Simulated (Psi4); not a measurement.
# B3LYP/def2-TZVPD (core potential, sweep point 7) run of [AgCl2]− (SMILES [Cl][Ag-][Cl])

What is the vertical singlet–triplet gap of [AgCl2]− at B3LYP/def2-TZVPD (core potential, sweep point 7)? 

The calculation is run with Psi4 1.11.

4 further runs of the same task are left out: 4 set aside as unsound or not needed.

**1. The system as given**

[AgCl2]−: 3 atoms, total charge -1, spin state singlet. As SMILES, `[Cl][Ag-][Cl]`. The shape comes from GFN2-xTB, which is rough for such elements, and wasn't checked as a minimum.

Bond lengths: Ag1–Cl2 2.292 Å, Ag1–Cl3 2.292 Å. Angles: Cl2–Ag1–Cl3 180.0°.

**2. The energy at B3LYP/def2-TZVPD (core potential, sweep point 7)**

Contents of agcl2.dat:

```
memory 1.6 GB

molecule system {
  -1 1
  Ag     0.000080     0.000050     0.000040
  Cl    -0.016310    -0.020570     2.291760
  Cl     0.016230     0.020520    -2.291810
  symmetry c1
}

set basis def2-TZVPD
set puream true
set scf_type pk
set dft_radial_points 150
set dft_spherical_points 974

energy("b3lyp")
print_variables()
```

Run with:

```console
$ psi4 -i agcl2.dat -o agcl2.out -n 1
```

agcl2.out:

```text
[...]
    !!!  WARNING: ECP capability is in beta. Please check occupations closely.  !!!
[...]
  Running in c1 symmetry.
[...]
  Nuclear repulsion =  182.515915340064282
[...]
  Multiplicity = 1
[...]
  Nalpha       = 27
  Nbeta        = 27
[...]
    Number of basis functions: 132
[...]
   @RKS iter   1: -1067.52727037736781   -4.73983e-01   4.85932e-03 ADIIS/DIIS
[...]
   @RKS iter   8: -1067.70357057550268   -1.15097e-07   2.46091e-07 DIIS
[...]
    Orbital Energies [Eh]
    ---------------------
    Doubly Occupied:
       1A   -101.306673     2A   -101.306665     3A     -9.238566
       4A     -9.238559     5A     -6.996470     6A     -6.996460
       7A     -6.993426     8A     -6.993426     9A     -6.993418
      10A     -6.993418    11A     -3.575830    12A     -2.172801
      13A     -2.165778    14A     -2.165778    15A     -0.599355
      16A     -0.590956    17A     -0.235581    18A     -0.196165
      19A     -0.196165    20A     -0.165766    21A     -0.165766
      22A     -0.146453    23A     -0.129416    24A     -0.129416
      25A     -0.106186    26A     -0.097424    27A     -0.097424
[...]
  @RKS Final Energy: -1067.70357057550268
   => Energetics <=
    Nuclear Repulsion Energy =            182.5159153400642822
    One-Electron Energy =               -1907.8128828951744254
    Two-Electron Energy =                 714.8800013578556900
    DFT Exchange-Correlation Energy =     -57.2866043782482564
    Empirical Dispersion Energy =           0.0000000000000000
    VV10 Nonlocal Energy =                  0.0000000000000000
    Total Energy =                      -1067.7035705755026811
[...]
 Multipole Moments:
 ------------------------------------------------------------------------------------
     Multipole            Electronic (a.u.)      Nuclear  (a.u.)        Total (a.u.)
 ------------------------------------------------------------------------------------
 L = 1.  Multiply by 2.5417464519 to convert [e a0] to [Debye]
 Dipole X            :          0.0012255           -0.0011648            0.0000607
 Dipole Y            :          0.0034770           -0.0033049            0.0001722
 Dipole Z            :          0.0017572           -0.0015638            0.0001934
 Magnitude           :                                                    0.0002659
[...]
```

It took 17 s on 1 thread of AMD EPYC 9R14 (Zen 4), shared host; peak memory 0.94 GiB.

**3. The triplet, same level**

Contents of agcl2.dat:

```
memory 1600 mb

molecule geom {
  -1 3
  Ag     0.000080     0.000050     0.000040
  Cl    -0.016310    -0.020570     2.291760
  Cl     0.016230     0.020520    -2.291810
  symmetry c1
}

set {
  basis def2-TZVPD
  reference uks
  puream true
  scf_type pk
  dft_radial_points 150
  dft_spherical_points 974
  maxiter 100
}

e, wfn = energy("b3lyp", return_wfn=True)
print_variables()
```

Run with:

```console
$ psi4 -n 1 agcl2.dat agcl2.out
```

agcl2.out:

```text
[...]
    !!!  WARNING: ECP capability is in beta. Please check occupations closely.  !!!
[...]
  Running in c1 symmetry.
[...]
  Nuclear repulsion =  182.515915340064282
[...]
  Multiplicity = 3
[...]
  Nalpha       = 28
  Nbeta        = 26
[...]
    Number of basis functions: 132
[...]
   @UKS iter   1: -1067.31691761870616   -2.63631e-01   5.55245e-03 DIIS/ADIIS
[...]
   @UKS iter  11: -1067.52492937578995   -2.88626e-08   3.03156e-07 DIIS
[...]
   @S^2 Observed:                2.002071837E+00
[...]
    Orbital Energies [Eh]
    ---------------------
    Alpha Occupied:
       1A   -101.332676     2A   -101.332666     3A     -9.265448
       4A     -9.265438     5A     -7.025998     6A     -7.025986
       7A     -7.019278     8A     -7.019278     9A     -7.019267
      10A     -7.019267    11A     -3.678517    12A     -2.288933
      13A     -2.259490    14A     -2.259485    15A     -0.634847
      16A     -0.624956    17A     -0.315808    18A     -0.273542
      19A     -0.273540    20A     -0.253194    21A     -0.253194
      22A     -0.188012    23A     -0.177933    24A     -0.156828
      25A     -0.156827    26A     -0.134762    27A     -0.134761
      28A      0.045718
    Alpha Virtual:
[...]
  @UKS Final Energy: -1067.52492937578995
   => Energetics <=
    Nuclear Repulsion Energy =            182.5159153400642822
    One-Electron Energy =               -1905.2482853579763287
    Two-Electron Energy =                 712.4010675912710440
    DFT Exchange-Correlation Energy =     -57.1936269491489711
    Empirical Dispersion Energy =           0.0000000000000000
    VV10 Nonlocal Energy =                  0.0000000000000000
    Total Energy =                      -1067.5249293757899522
[...]
 Multipole Moments:
 ------------------------------------------------------------------------------------
     Multipole            Electronic (a.u.)      Nuclear  (a.u.)        Total (a.u.)
 ------------------------------------------------------------------------------------
 L = 1.  Multiply by 2.5417464519 to convert [e a0] to [Debye]
 Dipole X            :          0.0010961           -0.0011648           -0.0000687
 Dipole Y            :          0.0031086           -0.0033049           -0.0001963
 Dipole Z            :          0.0017420           -0.0015638            0.0001782
 Magnitude           :                                                    0.0002738
[...]
```

It took 30 s on 1 thread of AMD EPYC 9R14 (Zen 4), shared host; peak memory 0.94 GiB.

**4. What came out**

At B3LYP/def2-TZVPD (core potential, sweep point 7):

| quantity | value |
| --- | --- |
| singlet: total energy | -1067.70357 Eh |
| singlet: HOMO energy | -2.65 eV |
| singlet: LUMO energy | 3.09 eV |
| singlet: HOMO–LUMO gap (to an unbound level, set by the basis) | 5.74 eV |
| triplet: total energy | -1067.52493 Eh |
| triplet: HOMO energy (highest over α and β) | 1.24 eV |
| triplet: ⟨S²⟩ | 2.002 |
| vertical energy of the triplet above the singlet | 4.861 eV |

At this shape the triplet lies 4.86 eV (112 kcal/mol) above the singlet. For an anion a state so high probably lies above electron detachment. The HOMO (triplet) lies at positive energy, 1.24 eV; only total energies tell whether the electron is bound.
